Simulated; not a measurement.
# TiGe6Mo2: properties of a relaxed candidate, part 3 of 4

This session takes a relaxed cell of TiGe6Mo2 and sets out to compute bands, density of states and charges, tighten the relaxation, test it by its phonons and repeat the electronic structure at other levels of theory.

DFT PBE, scalar-relativistic, plane waves, PAW.

## 4. Zone-centre modes

input.yaml reads:

```yaml
crystal:
  lattice:
    - [0.0, 4.1833245773, 7.0962261088]
    - [2.3733634331, 0.0, 7.0962261088]
    - [2.3733634331, 4.1833245773, 0.0]
  atoms:
    - { symbol: Ti, position: [0.0, 0.0, 0.0] }
    - { symbol: Ge, position: [0.6624720217, 0.3375279783, 0.6624720217] }
    - { symbol: Ge, position: [0.9945875829, 0.670288428, 0.329711572] }
    - { symbol: Ge, position: [0.329711572, 0.0054124171, 0.9945875829] }
    - { symbol: Ge, position: [0.3375279783, 0.6624720217, 0.3375279783] }
    - { symbol: Ge, position: [0.670288428, 0.9945875829, 0.0054124171] }
    - { symbol: Ge, position: [0.0054124171, 0.329711572, 0.670288428] }
    - { symbol: Mo, position: [0.3328504956, 0.3328504956, 0.6671495044] }
    - { symbol: Mo, position: [0.6671495044, 0.6671495044, 0.3328504956] }
basis:
  ecutwfc: 420
kpoints:
  mp_grid: { grid: [10, 10, 10] }
hamiltonian:
  xc: pbe
scf:
  occupations: { method: fermi_dirac, width: 0.15 }
output:
  eigenvalues: true
phonons:
  method: dfpt
  eigenvectors: true
```

Command:

```bash
> dft run input.yaml --threads 4 --pin off --max-ram 8192MiB --backend cpu --events-out ev --progress --plain --runs-dir out
```

Log:

```text
Warning: RAYON_NUM_THREADS=4 ignored (pool sized by the plan → 4); use --threads N
band count auto-derived: 76 (N_el = 124.0; filled up to band 62; 75 by the electrons, moments and atoms)
zone centre: on kpoints.mp_grid the ground state, and the responses unless they are solved on pairs of k-points, stand on 282 of the mesh's 1000 k-points, reduced under 2 symmetry operations, with k and −k counted as one. Each operation leaves every solved displacement unchanged or reverses it
Engine: dft, aarch64-unknown-linux-gnu
Pseudopotentials: kind: paw
Pseudopotential: Ti, paw, valence charge 12, recommended cutoff 420 eV (normal), Ti.paw
Pseudopotential: Ge, paw, valence charge 14, recommended cutoff 420 eV (normal), Ge.paw
Pseudopotential: Mo, paw, valence charge 14, recommended cutoff 420 eV (normal), Mo.paw
Functional definition: PBE
  parameter kappa = 0.804
  parameter beta = 0.06672455060314922
  exchange = pbe_x(kappa = kappa, mu = beta*pi^2/3)
  correlation = pbe_c(beta = beta)
Crystal: 9 atoms, lattice volume = 140.910 Å³
Basis set: ecut = 420 eV, 2717 PW (Γ), exchange–correlation on 120×120×120 points (8 copies of the dense FFT grid, shifted against one another)
Bands: 76, of which v1, the nominal top of the filled ones, is band 62 counted from 1 (61 counted from 0)
Symmetry: 8 space group operations
k-points: 282 of 1000 (irreducible under 2 space group operations, time reversal used)
Non-local potential: Ti, projectors of the file, l = 0: 3, l = 1: 2, l = 2: 3, l = 3: 1
Non-local potential: Ge, projectors of the file, l = 0: 2, l = 1: 2, l = 2: 3, l = 3: 1
Non-local potential: Mo, projectors of the file, l = 0: 3, l = 1: 2, l = 2: 2, l = 3: 1
PAW form: soft (Blöchl's): semilocal exchange-correlation on the pseudo side does not see the compensation charge
PAW one-centre angular grid: Ti, 590 points (default); XC on 64 Gauss nodes
PAW one-centre angular grid: Ge, 590 points (default); XC on 64 Gauss nodes
PAW one-centre angular grid: Mo, 590 points (default); XC on 64 Gauss nodes
Initial density: superposition of atomic densities (neutral atoms: chi_scale 0, normalization atom), corrected by the library's trained network
Initial wavefunctions: pseudopotential atomic-orbital guess
Functional: x = pbe(κ = 0.804, μ = 0.2195149727645171), c = pbe(β = 0.06672455060314922)
SCF iter   1: F=—  HF=-38183.546404 eV  |F-HF|=—  |Δ(HF+E_count)|=         —  Δρ=6.00e-3  dr2=3.89e-2  ethr=1.77e-3  ⟨swp⟩=5.5  Hψ=71426  notcnv=0
preconditioner: auto → Kerker (q_TF=auto, 2.671 Å⁻¹)  [metal: Δε(μ)=0.002 eV  Ē_g=19.152 eV  σ=0.150 eV  W_gap=0.00  n_scr=42 (ndim 8)  ℏωp=31.3 eV  f_vac=0.000  D(μ)=3.42/eV (n_scr^D=26)]
SCF iter   2: F=—  HF=-38183.545388 eV  |F-HF|=—  |Δ(HF+E_count)|=   1.02e-3  Δρ=3.39e-3  dr2=1.34e-2  ethr=3.13e-5  ⟨swp⟩=2.0  Hψ=26913  notcnv=0
SCF iter   3: F=—  HF=-38183.543733 eV  |F-HF|=—  |Δ(HF+E_count)|=   1.65e-3  Δρ=4.84e-4  dr2=6.59e-4  ethr=1.08e-5  ⟨swp⟩=2.0  Hψ=24804  notcnv=0
SCF iter   4: F=—  HF=-38183.543642 eV  |F-HF|=—  |Δ(HF+E_count)|=   9.09e-5  Δρ=1.78e-4  dr2=6.17e-5  ethr=5.31e-7  ⟨swp⟩=2.1  Hψ=33118  notcnv=0
SCF iter   5: F=—  HF=-38183.543596 eV  |F-HF|=—  |Δ(HF+E_count)|=   4.65e-5  Δρ=7.67e-5  dr2=1.45e-5  ethr=4.97e-8  ⟨swp⟩=2.0  Hψ=35038  notcnv=0
SCF iter   6: F=—  HF=-38183.543595 eV  |F-HF|=—  |Δ(HF+E_count)|=   1.01e-6  Δρ=1.53e-5  dr2=5.91e-7  ethr=1.17e-8  ⟨swp⟩=2.0  Hψ=24998  notcnv=0
SCF iter   7: F=—  HF=-38183.543656 eV  |F-HF|=—  |Δ(HF+E_count)|=   6.09e-5  Δρ=4.15e-6  dr2=5.38e-8  ethr=4.76e-10  ⟨swp⟩=2.0  Hψ=25758  notcnv=0
SCF iter   8: F=—  HF=-38183.543656 eV  |F-HF|=—  |Δ(HF+E_count)|=   3.98e-9  Δρ=1.58e-6  dr2=3.57e-9  ethr=4.34e-11  ⟨swp⟩=2.0  Hψ=34942  notcnv=0
SCF iter   9: F=—  HF=-38183.543656 eV  |F-HF|=—  |Δ(HF+E_count)|=   1.74e-9  Δρ=7.45e-7  dr2=9.66e-10  ethr=2.88e-12  ⟨swp⟩=2.0  Hψ=35688  notcnv=0
SCF iter  10: F=—  HF=-38183.543656 eV  |F-HF|=—  |Δ(HF+E_count)|=  4.95e-10  Δρ=2.48e-7  dr2=1.47e-10  ethr=1.00e-12  ⟨swp⟩=2.0  Hψ=31140  notcnv=0
SCF iter  11: F=-38183.543656 eV  HF=-38183.543656 eV  |F-HF|=1.46e-11  |Δ(HF+E_count)|=  1.46e-11  Δρ=5.06e-8  dr2=5.59e-12  ethr=1.00e-12  ⟨swp⟩=4.1  Hψ=85786  notcnv=0
SCF 1 converged in 11 iterations: F = -38183.543656 eV  dr2 = 5.59e-12
DFPT response loops at Γ: preconditioner auto → Kerker (q_TF=auto, 2.671 Å⁻¹) (partly filled bands, converged f_vac=0.000); β = 1.00, the filter's whole step (`scf.mixing.beta` (0.50) is not read by the response loops under this deck's `scf.mixing.preconditioner`; to damp them name `kerker` or `kerker_dos`, under which they read `scf.mixing.beta`, and type it under 1.00, their step now; both keys bind the ground state too); Broyden in place of MSR1
the run's response loops start from zero, take more passes and end by a threshold: the memory limit or budget leaves too little room for the subspace of the ground state's own states beside the solves, or none could be made (phonons.method)
```

Wall time 43 min (4 threads of Arm Neoverse V1, shared host).

Time ran out before the run ended; nothing from it is used below.

[end of part 3 of 4]
